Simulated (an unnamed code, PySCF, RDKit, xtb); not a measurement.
# Solving GeN2H3, step by step

Given the formula GeN2H3 (odd number of electrons) and nothing else, which arrangement of the atoms is the most stable in the gas at 298.15 K, and what are its properties?

The funnel: GFN2-xTB relaxations, single points with a density functional, relaxations at r2SCAN-D4/def2-SVP, harmonic vibrations, and a last energy at a higher level. All values are calculated.

3 further runs of the same task are left out: 3 set aside as unsound or not needed.

## (1) Drawing up candidates

All bonding patterns within simple valence rules are listed by program: one Lewis structure each, at most two rings and one unusual centre or charged pair. O–O, O–halogen and N–halogen bonds and N–N–N chains are not drawn. That gives 12 candidates.

| label | SMILES | spin |
| --- | --- | --- |
| c150 | [N]=[GeH][NH2] | doublet |
| c233 | N=[N][GeH2] | doublet |
| c248 | [NH]=[Ge][NH2] | doublet |
| c421 | [N-]=[NH+][GeH2] | doublet |
| c424 | [NH-][NH+]=[GeH] | doublet |
| c551 | [NH]1[NH][GeH]1 | doublet |
| c624 | [N]1[NH][GeH2]1 | doublet |
| c821 | [N]=[N][GeH3] | doublet |
| c823 | [NH][GeH]=[NH] | doublet |
| c874 | [N]=[Ge-][NH3+] | doublet |
| c912 | N[N]=[GeH] | doublet |
| c995 | [N-]1[NH2+][GeH]1 | doublet |

Candidates are built by distance geometry, with a force field where one applies, in up to four conformers (letters a to d). 6 starts with atoms placed at random are added, to find patterns that the rules miss.

## (2) First filter: tight binding

All 18 starts are relaxed the same way. One of them, c181 (atoms placed at random), in full:

The input, start.xyz:

```xyz
6
c181
Ge    -0.446360    -1.378530     0.203750
N      1.648180    -0.121880     0.318560
N     -1.227820    -0.342390    -1.725800
H      0.947230    -1.319420     0.607800
H     -1.751730    -1.141960    -0.697800
H      0.855040     0.487800     0.948040
```

On the command line:

```
$ xtb start.xyz --gfn 2 --opt --uhf 1
```

What it wrote, shortened:

```text
* xtb version 6.7.1
[...]
          :  # basis functions                  21          :
[...]
          :  # electrons                        17          :
[...]
          :  Hamiltonian                  GFN2-xTB          :
[...]
          :  net charge                          0          :
          :  unpaired electrons                  1          :
[...]
   *** convergence criteria satisfied after 35 iterations ***
[...]
   *** GEOMETRY OPTIMIZATION CONVERGED AFTER 28 ITERATIONS ***
[...]
   *** convergence criteria satisfied after 3 iterations ***
[...]
         ::                     SUMMARY                     ::
         :::::::::::::::::::::::::::::::::::::::::::::::::::::
         :: total energy              -9.254607776746 Eh    ::
         :: gradient norm              0.000378014570 Eh/a0 ::
         :: HOMO-LUMO gap              3.861068310982 eV    ::
         ::.................................................::
         :: SCC energy                -9.333139403325 Eh    ::
         :: -> isotropic ES            0.014381905303 Eh    ::
         :: -> anisotropic ES          0.003187891019 Eh    ::
         :: -> anisotropic XC          0.005945364416 Eh    ::
         :: -> dispersion             -0.002451685624 Eh    ::
         :: repulsion energy           0.078531626580 Eh    ::
         :: add. restraining           0.000000000000 Eh    ::
         :: total charge              -0.000000000000 e     ::
         :::::::::::::::::::::::::::::::::::::::::::::::::::::
[...]
         9        1.0000           -0.3452496              -9.3947 (HOMO)
        10                         -0.2033580              -5.5337 (LUMO)
[...]
     #   Z          covCN         q      C6AA      α(0)
     1  32 Ge       1.667     0.259   250.823    33.123
     2   7 N        2.550    -0.371    29.613     8.082
     3   7 N        1.696    -0.380    30.622     8.179
     4   1 H        0.860     0.158     1.345     1.817
     5   1 H        0.861     0.159     1.341     1.814
     6   1 H        0.861     0.175     1.242     1.746
[...]
     #   Z sym  total        # sym  WBO       # sym  WBO       # sym  WBO
 ---------------------------------------------------------------------------
     1  32 Ge   3.080 --     3 N    1.865     2 N    1.145
     2   7 N    3.215 --     1 Ge   1.145     4 H    0.953     6 H    0.941
                             3 N    0.172
     3   7 N    2.986 --     1 Ge   1.865     5 H    0.941     2 N    0.172
     4   1 H    0.975 --     2 N    0.953
     5   1 H    0.975 --     3 N    0.941
     6   1 H    0.969 --     2 N    0.941
 ---------------------------------------------------------------------------
[...]
molecular dipole:
                 x           y           z       tot (Debye)
 q only:        0.182      -0.349       0.466
   full:        0.282      -0.651       0.837       2.790
molecular quadrupole (traceless):
[...]
          | TOTAL ENERGY               -9.254607776746 Eh   |
          | GRADIENT NORM               0.000378014570 Eh/α |
          | HOMO-LUMO GAP               3.861068310982 eV   |
           -------------------------------------------------
[...]
```

## (3) Distinct minima at GFN2-xTB

16 of the 18 relaxations converged; 1 ended on a minimum already found. 15 distinct structures remain:

| label | start | SMILES after | spin | energy (kcal/mol) | note |
| --- | --- | --- | --- | --- | --- |
| c181 | random | [NH]=[Ge][NH2] | doublet | 0.0 |  |
| c027 | random | N[N]=[GeH] | doublet | 16.5 |  |
| c424a | drawn | [NH]1[NH][GeH]1 | doublet | 17.7 | bonds changed |
| c455 | random | [NH][NH][GeH] ‡ | doublet | 19.0 |  |
| c995a | drawn and random | N[N]=[GeH] | doublet | 22.0 | bonds changed |
| c082 | random | [NH][NH][GeH] ‡ | doublet | 22.2 |  |
| c551a | drawn | [NH]1[NH][GeH]1 | doublet | 25.4 |  |
| c874a | drawn | [NH3].[N][Ge] ‡ | doublet | 30.0 | fell apart |
| c821a | drawn | [N]=[N][GeH3] | doublet | 38.9 |  |
| c233a | drawn | N=[N][GeH2] | doublet | 39.0 |  |
| c536 | random | N=[N][GeH2] | doublet | 41.6 |  |
| c823a | drawn | [NH][GeH]=[NH] | doublet | 44.5 |  |
| c624a | drawn | [N]1[NH][GeH2]1 | doublet | 48.9 |  |
| c150a | drawn | [N]=[GeH][NH2] | doublet | 50.6 |  |
| c421a | drawn | [N-]=[NH+][GeH2] | doublet | 51.4 |  |

‡ marks the bonded skeleton alone, with all bonds drawn single: no Lewis structure was assigned that passes a check against the bond lengths.

GFN2-xTB has no spin polarisation, so it can't rank spin states and is rough for open shells.

## (4) Single points on the low minima

A choice of the minima (the low ones first, few conformers of a pattern, up to a cap) and the lowest that fell apart get a single point at r2SCAN-D4/def2-SVP on the tight-binding geometry, and one at HF/STO-3G for comparison. The first, c181:

The input, input.yaml:

```yaml
crystal:
  periodic: [false, false, false]
  atoms:
    - {symbol: Ge, position_ang: [-0.265871, -1.587418, -0.078494]}
    - {symbol: "N", position_ang: [1.158651, -0.488527, 0.392671]}
    - {symbol: "N", position_ang: [-1.336650, -0.580957, -0.946280]}
    - {symbol: H, position_ang: [1.771489, -0.780236, 1.141140]}
    - {symbol: H, position_ang: [-2.200669, -0.857677, -1.384908]}
    - {symbol: H, position_ang: [0.897590, 0.478435, 0.530421]}
basis:
  gaussian: {orbitals: def2-SVP}
scf: {lower_state_search: off}
magnetization: {spin_polarized: true, initial_magnetization: 1}
hamiltonian: {xc: {name: r2SCAN}, dispersion: d4}
```

On the command line:

```
$ dft run input.yaml --threads 1 --pin off --max-ram 2610MiB --events-out events.jsonl --progress --plain --runs-dir runs
```

What it wrote, shortened:

```text
Warning: RAYON_NUM_THREADS=1 ignored (pool sized by the plan → 1); use --threads N
Functional definition: r2SCAN
  name "r2SCAN"
[...]
869 factors; their error is unknown
[...]
mean field -59534.39546848 eV, -2187.8486796039 hartree, gradient 9.6e-6 eV, S^2 0.761569; 0 other end points of the search recorded, 0 dependent functions left out
reference -59534.39547797 eV, -2187.8486799527 hartree; 25, 24 occupied and 50, 51 virtual orbitals, 869 factors
Total energy: -59534.41789060 eV, -2187.8495036016 hartree
Checks for a lower state left out: stability, starts, cluster_reference, orbital_swaps, neighbouring_geometries, increment
```

Run time: 5.7 s. Hardware: 1 thread of Intel Xeon at 2.50GHz (Skylake/Cascade Lake), shared host.

Relative energies in kcal/mol, each column from its lowest structure that stays in one piece:

| label | SMILES | spin | GFN2-xTB | HF/STO-3G | r2SCAN-D4/def2-SVP |
| --- | --- | --- | --- | --- | --- |
| c181 | [NH]=[Ge][NH2] | doublet | 0.0 | 0.0 | 0.0 |
| c455 | [NH][NH][GeH] ‡ | doublet | 19.0 | 27.2 | 23.0 |
| c082 | [NH][NH][GeH] ‡ | doublet | 22.2 | 24.9 | 23.2 |
| c027 | N[N]=[GeH] | doublet | 16.5 | 28.1 | 26.8 |
| c995a | N[N]=[GeH] | doublet | 22.0 | 50.2 | 27.5 |
| c424a | [NH]1[NH][GeH]1 | doublet | 17.7 | 35.6 | 27.7 |
| c551a | [NH]1[NH][GeH]1 | doublet | 25.4 | 48.7 | 39.7 |
| c874a | [NH3].[N][Ge] ‡ | doublet | 30.0 | 36.8 | 39.8 |

‡ marks the bonded skeleton alone, with all bonds drawn single: no Lewis structure was assigned that passes a check against the bond lengths.

## (5) Third filter: density-functional geometries

3 candidates are relaxed at r2SCAN-D4/def2-SVP (chosen among the lowest in one piece). The first, c181:

Changes to input.yaml since step 4:

```diff
@@ -10,5 +10,11 @@
 basis:
-  gaussian: {orbitals: def2-SVP}
-scf: {lower_state_search: off}
-magnetization: {spin_polarized: true, initial_magnetization: 1}
-hamiltonian: {xc: {name: r2SCAN}, dispersion: d4}
+  gaussian:
+    orbitals: def2-SVP
+magnetization:
+  spin_polarized: true
+  initial_magnetization: 1
+hamiltonian:
+  xc: r2scan
+  dispersion: d4
+relax:
+  f_tol: 0.003
```

On the command line:

```
$ dft run input.yaml --threads 1 --pin off --max-ram 2610MiB --events-out events.jsonl --progress --plain --runs-dir runs
```

What it wrote, shortened:

```text
Warning: RAYON_NUM_THREADS=1 ignored (pool sized by the plan → 1); use --threads N
[...]
Functional definition: r2SCAN
  name "r2SCAN"
[...]
869 factors; their error is unknown
[...]
mean field -59534.39546848 eV, -2187.8486796039 hartree, gradient 2.7e-5 eV, S^2 0.761569; 3 other end points of the search recorded, 0 dependent functions left out
[...]
reference -59534.39547797 eV, -2187.8486799527 hartree; 25, 24 occupied and 50, 51 virtual orbitals, 869 factors
relax step   1: F+E_penalty+E_count = -59534.41788110 eV  Δ(F+E_penalty+E_count) = +0.000e0 eV  max|allowed force component| = 1.089e0 eV/Å  Δτ_max = 0.0000 Å  (78 SCF iters, accepted)
[...]
relax step   4: F+E_penalty+E_count = -59534.45827792 eV  Δ(F+E_penalty+E_count) = +1.631e-3 eV  max|allowed force component| = 4.118e-1 eV/Å  Δτ_max = 0.1601 Å  (44 SCF iters, rejected (line search))
[...]
869 factors; their error is unknown
[...]
mean field -59534.44625923 eV, -2187.8505461296 hartree, gradient 1.2e-5 eV, S^2 0.763277; 4 other end points of the search recorded, 0 dependent functions left out
[...]
reference -59534.44626885 eV, -2187.8505464831 hartree; 25, 24 occupied and 50, 51 virtual orbitals, 869 factors
Total energy: -59534.46862463 eV, -2187.8513680431 hartree
Atom 0 at    -0.233158    -1.578779    -0.104976 Å, force    -0.000048    -0.000562     0.000520 eV/Å
Atom 1 at     1.073335    -0.480510     0.511785 Å, force     0.001279    -0.001099     0.000371 eV/Å
Atom 2 at    -1.348920    -0.586860    -1.012875 Å, force    -0.002572    -0.000214    -0.001368 eV/Å
Atom 3 at     1.814428    -0.818714     1.114664 Å, force    -0.000117     0.000492    -0.000327 eV/Å
Atom 4 at    -2.258937    -0.882702    -1.370192 Å, force     0.001659     0.000615     0.000481 eV/Å
Atom 5 at     0.977791     0.531185     0.516144 Å, force    -0.000201     0.000770     0.000322 eV/Å
Dipole moment:     0.143961    -0.010136     0.267297 e Å
```

Wall time 2.4 min (1 thread of Intel Xeon at 2.50GHz (Skylake/Cascade Lake), shared host).

Energy change by step (eV): 0.0000, -0.0325, -0.0420, -0.0404, -0.0485, -0.0451, -0.0497, -0.0501, -0.0504, -0.0506, -0.0507, -0.0507, -0.0507, -0.0507.

After the run. Bond lengths: Ge1–N2 1.815 Å, Ge1–N3 1.747 Å, N2–H4 1.013 Å, N3–H5 1.021 Å, N2–H6 1.016 Å. Angles: N2–Ge1–N3 107.0°, Ge1–N2–H4 121.8°, Ge1–N2–H6 122.4°, Ge1–N3–H5 125.9°, H4–N2–H6 113.5°.

## (6) After refinement

| label | spin | r2SCAN-D4/def2-SVP (kcal/mol) | r2SCAN-D4/def2-SVP, relaxed (kcal/mol) | time |
| --- | --- | --- | --- | --- |
| c181 | doublet | 0.0 | 0.0 | 2.4 min |
| c455 | doublet | 23.0 | 22.6 | 73 s |
| c082 | doublet | 23.2 | 23.3 | 65 s |

c181: Bond lengths: Ge1–N2 1.815 Å, Ge1–N3 1.747 Å, N2–H4 1.013 Å, N3–H5 1.021 Å, N2–H6 1.016 Å. Angles: N2–Ge1–N3 107.0°, Ge1–N2–H4 121.8°, Ge1–N2–H6 122.4°, Ge1–N3–H5 125.9°, H4–N2–H6 113.5°.

c455: Bond lengths: Ge1–N3 1.899 Å, N2–N3 1.309 Å, N3–H4 1.029 Å, N2–H5 1.032 Å, Ge1–H6 1.603 Å. Angles: Ge1–N3–N2 122.9°, Ge1–N3–H4 119.1°, N2–N3–H4 118.0°, N3–Ge1–H6 88.0°, N3–N2–H5 107.7°.

c082: Bond lengths: Ge1–N2 1.898 Å, N2–N3 1.310 Å, Ge1–H4 1.588 Å, N2–H5 1.031 Å, N3–H6 1.034 Å. Angles: Ge1–N2–N3 128.2°, Ge1–N2–H5 114.6°, N3–N2–H5 117.3°, N2–Ge1–H4 90.9°, N2–N3–H6 107.4°.

## (7) Vibrations and thermal terms

The lowest few in one piece go on as finalists. Harmonic vibrations at r2SCAN-D4/def2-SVP test each finalist and give the zero-point energy and the thermal terms. The first, c181:

The input, input.yaml:

```yaml
crystal:
  periodic: [false, false, false]
  atoms:
    - symbol: Ge
      position_ang: [-0.233158, -1.578779, -0.104976]
    - symbol: N
      position_ang: [1.073335, -0.480510, 0.511785]
    - symbol: N
      position_ang: [-1.348920, -0.586860, -1.012875]
    - symbol: H
      position_ang: [1.814428, -0.818714, 1.114664]
    - symbol: H
      position_ang: [-2.258937, -0.882702, -1.370192]
    - symbol: H
      position_ang: [0.977791, 0.531185, 0.516144]
basis:
  gaussian: {orbitals: def2-SVP}
phonons: {}
hamiltonian: {xc: {name: r2SCAN}, dispersion: d4}
scf: {lower_state_search: "off"}
magnetization: {spin_polarized: true, initial_magnetization: 1}
```

On the command line:

```
$ dft run input.yaml --threads 1 --pin off --max-ram 2610MiB --events-out events.jsonl --progress --plain --runs-dir runs
```

What it wrote, shortened:

```text
Warning: RAYON_NUM_THREADS=1 ignored (pool sized by the plan → 1); use --threads N
Functional definition: r2SCAN
  name "r2SCAN"
[...]
869 factors; their error is unknown
[...]
mean field -59534.44625433 eV, -2187.8505459497 hartree, gradient 3.2e-6 eV, S^2 0.763277; 0 other end points of the search recorded, 0 dependent functions left out
[...]
reference -59534.44626395 eV, -2187.8505463032 hartree; 25, 24 occupied and 50, 51 virtual orbitals, 869 factors
[...]
869 factors; their error is unknown
[...]
mean field -59534.44617999 eV, -2187.8505432178 hartree, gradient 1.3e-6 eV, S^2 0.763326; 0 other end points of the search recorded, 0 dependent functions left out
[...]
reference -59534.44618961 eV, -2187.8505435713 hartree; 25, 24 occupied and 50, 51 virtual orbitals, 869 factors
[...]
869 factors; their error is unknown
[...]
reference -59534.44625794 eV, -2187.8505460824 hartree; 25, 24 occupied and 50, 51 virtual orbitals, 869 factors
Total energy: -59534.46861974 eV, -2187.8513678632 hartree
Atom 0 at    -0.233158    -1.578779    -0.104976 Å, force    -0.000229    -0.000580     0.000375 eV/Å
Atom 1 at     1.073335    -0.480510     0.511785 Å, force     0.001277    -0.000971     0.000394 eV/Å
Atom 2 at    -1.348920    -0.586860    -1.012875 Å, force    -0.002455    -0.000318    -0.001265 eV/Å
Atom 3 at     1.814428    -0.818714     1.114664 Å, force    -0.000112     0.000478    -0.000316 eV/Å
Atom 4 at    -2.258937    -0.882702    -1.370192 Å, force     0.001667     0.000624     0.000489 eV/Å
Atom 5 at     0.977791     0.531185     0.516144 Å, force    -0.000149     0.000767     0.000323 eV/Å
Dipole moment:     0.143961    -0.010135     0.267295 e Å
Vibrations: 108.66 165.33 211.98 446.72 616.51 703.70 770.96 785.77 1496.41 3570.33 3575.77 3703.63 cm⁻¹, zero-point energy 1.001529 eV
Checks for a lower state left out: stability, starts, cluster_reference, orbital_swaps, neighbouring_geometries, increment
```

Run time: 2.8 min. Hardware: 1 thread of Intel Xeon at 2.50GHz (Skylake/Cascade Lake), shared host.

## (8) Thermal terms of the finalists

At 298.15 K and 1 atm, ideal gas, rigid rotor and harmonic oscillator:

| label | SMILES | spin | point group | lowest mode (cm⁻¹) | zero-point (kcal/mol) | G − E (kcal/mol) |
| --- | --- | --- | --- | --- | --- | --- |
| c181 | [NH]=[Ge][NH2] | doublet | C1 | 109 | 23.1 | 4.4 |
| c455 | [NH][NH][GeH] ‡ | doublet | Cs | 285 | 22.9 | 5.6 |
| c082 | [NH][NH][GeH] ‡ | doublet | Cs | 317 | 22.9 | 5.6 |

Chiral structures get −RT ln 2 for their mirror image.

‡ marks the bonded skeleton alone, with all bonds drawn single: no Lewis structure was assigned that passes a check against the bond lengths.

## (9) The final energy

Each finalist gets a single point at CCSD(T)/def2-SVP + MP2/def2-TZVPP - MP2/def2-SVP.

c181, CCSD(T)/def2-SVP:

The input, input.yaml:

```yaml
crystal:
  periodic: [false, false, false]
  atoms:
    - {symbol: Ge, position_ang: [-0.233158, -1.578779, -0.104976]}
    - {symbol: "N", position_ang: [1.073335, -0.480510, 0.511785]}
    - {symbol: N, position_ang: [-1.348920, -0.586860, -1.012875]}
    - {symbol: H, position_ang: [1.814428, -0.818714, 1.114664]}
    - {symbol: H, position_ang: [-2.258937, -0.882702, -1.370192]}
    - {symbol: H, position_ang: [0.977791, 0.531185, 0.516144]}
basis:
  gaussian:
    orbitals: def2-SVP
correlation:
  method: ccsd_t
  frozen_orbitals: {Ge: 9, H: 0, "N": 1}
magnetization:
  spin_polarized: true
  initial_magnetization: 1
scf:
  omitted_lower_state_checks: [cluster_reference]
```

On the command line:

```
$ dft run input.yaml --threads 1 --pin off --max-ram 2610MiB --events-out events.jsonl --progress --plain --runs-dir runs
```

What it wrote, shortened:

```text
Warning: RAYON_NUM_THREADS=1 ignored (pool sized by the plan → 1); use --threads N
Functional definition: HF
  name "HF"
[...]
759 factors; integrals over basis functions are off by at most 8.3e-4 eV
[...]
mean field -59473.69145984 eV, -2185.6178484330 hartree, gradient 2.9e-6 eV, S^2 0.827386; 5 other end points of the search recorded, 0 dependent functions left out
11 core orbitals not correlated: weight in the atoms' cores, before any rotation towards them, 1.000 or more for the frozen orbitals, at most 0.000 for the correlated occupied ones
reference -59473.69145984 eV, -2185.6178484330 hartree; 14, 13 occupied and 50, 51 virtual orbitals, 759 factors
second order -14.20884881 eV of doubles, -0.00000000 eV of singles
cycle   1  -14.24125455 eV  change   -3.2e-2 eV  update   1.2e-1
[...]
cycle  18  -14.98780332 eV  change   -8.7e-6 eV  update   1.5e-5
perturbative correction -0.50702908 eV, -0.0186329750 hartree
Total energy: -59489.18629223 eV, -2186.1872730208 hartree
Checks for a lower state left out: cluster_reference
```

Run time: 42 s. Hardware: 1 thread of Intel Xeon at 2.50GHz (Skylake/Cascade Lake), shared host.

## (10) c181 at MP2/def2-TZVPP

The input, input.yaml:

```yaml
basis:
  gaussian: {orbitals: def2-TZVPP}
crystal:
  periodic: [false, false, false]
  atoms:
    - {symbol: Ge, position_ang: [-0.233158, -1.578779, -0.104976]}
    - {symbol: "N", position_ang: [1.073335, -0.480510, 0.511785]}
    - {symbol: N, position_ang: [-1.348920, -0.586860, -1.012875]}
    - {symbol: H, position_ang: [1.814428, -0.818714, 1.114664]}
    - {symbol: H, position_ang: [-2.258937, -0.882702, -1.370192]}
    - {symbol: H, position_ang: [0.977791, 0.531185, 0.516144]}
magnetization: {spin_polarized: true, initial_magnetization: 1}
correlation: {method: mp2, frozen_orbitals: {Ge: 9, H: 0, "N": 1}}
```

On the command line:

```
$ dft run input.yaml --threads 1 --pin off --max-ram 2610MiB --events-out events.jsonl --progress --plain --runs-dir runs
```

What it wrote, shortened:

```text
Warning: RAYON_NUM_THREADS=1 ignored (pool sized by the plan → 1); use --threads N
Functional definition: HF
  name "HF"
[...]
944 factors; integrals over basis functions are off by at most 9.6e-4 eV
[...]
mean field -59484.74789165 eV, -2186.0241648079 hartree, gradient 4.6e-6 eV, S^2 0.838071; 5 other end points of the search recorded, 0 dependent functions left out
11 core orbitals not correlated: weight in the atoms' cores, before any rotation towards them, 1.000 or more for the frozen orbitals, at most 0.000 for the correlated occupied ones
reference -59484.74789165 eV, -2186.0241648079 hartree; 14, 13 occupied and 127, 128 virtual orbitals, 944 factors
second order -16.98270770 eV of doubles, -0.00000000 eV of singles
Total energy: -59501.73059935 eV, -2186.6482678047 hartree
```

It took 48 s on 1 thread of Intel Xeon at 2.50GHz (Skylake/Cascade Lake), shared host.

## (11) c455 at CCSD(T)/def2-SVP

The input, input.yaml:

```yaml
crystal:
  periodic: [false, false, false]
  atoms:
    - {symbol: Ge, position_ang: [0.842003, -1.141079, 1.032873]}
    - {symbol: N, position_ang: [0.118094, 0.045424, -1.434441]}
    - {symbol: N, position_ang: [0.486775, 0.261880, -0.196746]}
    - {symbol: H, position_ang: [0.585724, 1.238019, 0.114313]}
    - {symbol: H, position_ang: [-0.010570, 0.962614, -1.889218]}
    - {symbol: H, position_ang: [1.174835, -0.019178, 2.128999]}
basis:
  gaussian:
    orbitals: def2-SVP
scf:
  omitted_lower_state_checks: [cluster_reference]
correlation:
  method: ccsd_t
  frozen_orbitals: {Ge: 9, H: 0, "N": 1}
magnetization:
  spin_polarized: true
  initial_magnetization: 1
```

On the command line:

```
$ dft run input.yaml --threads 1 --pin off --max-ram 2610MiB --events-out events.jsonl --progress --plain --runs-dir runs
```

What it wrote, shortened:

```text
Warning: RAYON_NUM_THREADS=1 ignored (pool sized by the plan → 1); use --threads N
Functional definition: HF
  name "HF"
[...]
757 factors; integrals over basis functions are off by at most 1.3e-3 eV
[...]
mean field -59472.69347485 eV, -2185.5811731612 hartree, gradient 4.4e-6 eV, S^2 0.765997; 2 other end points of the search recorded, 0 dependent functions left out
11 core orbitals not correlated: weight in the atoms' cores, before any rotation towards them, 1.000 or more for the frozen orbitals, at most 0.000 for the correlated occupied ones
reference -59472.69347485 eV, -2185.5811731612 hartree; 14, 13 occupied and 50, 51 virtual orbitals, 757 factors
second order -14.28442880 eV of doubles, -0.00000000 eV of singles
cycle   1  -14.36109806 eV  change   -7.7e-2 eV  update   1.1e-1
[...]
cycle  12  -15.03361566 eV  change    2.7e-5 eV  update   2.7e-5
perturbative correction -0.49513587 eV, -0.0181959075 hartree
Total energy: -59488.22222637 eV, -2186.1518442539 hartree
Checks for a lower state left out: cluster_reference
```

Wall time 29 s (1 thread of Intel Xeon at 2.50GHz (Skylake/Cascade Lake), shared host).

(Continued in part 2 of 2.)
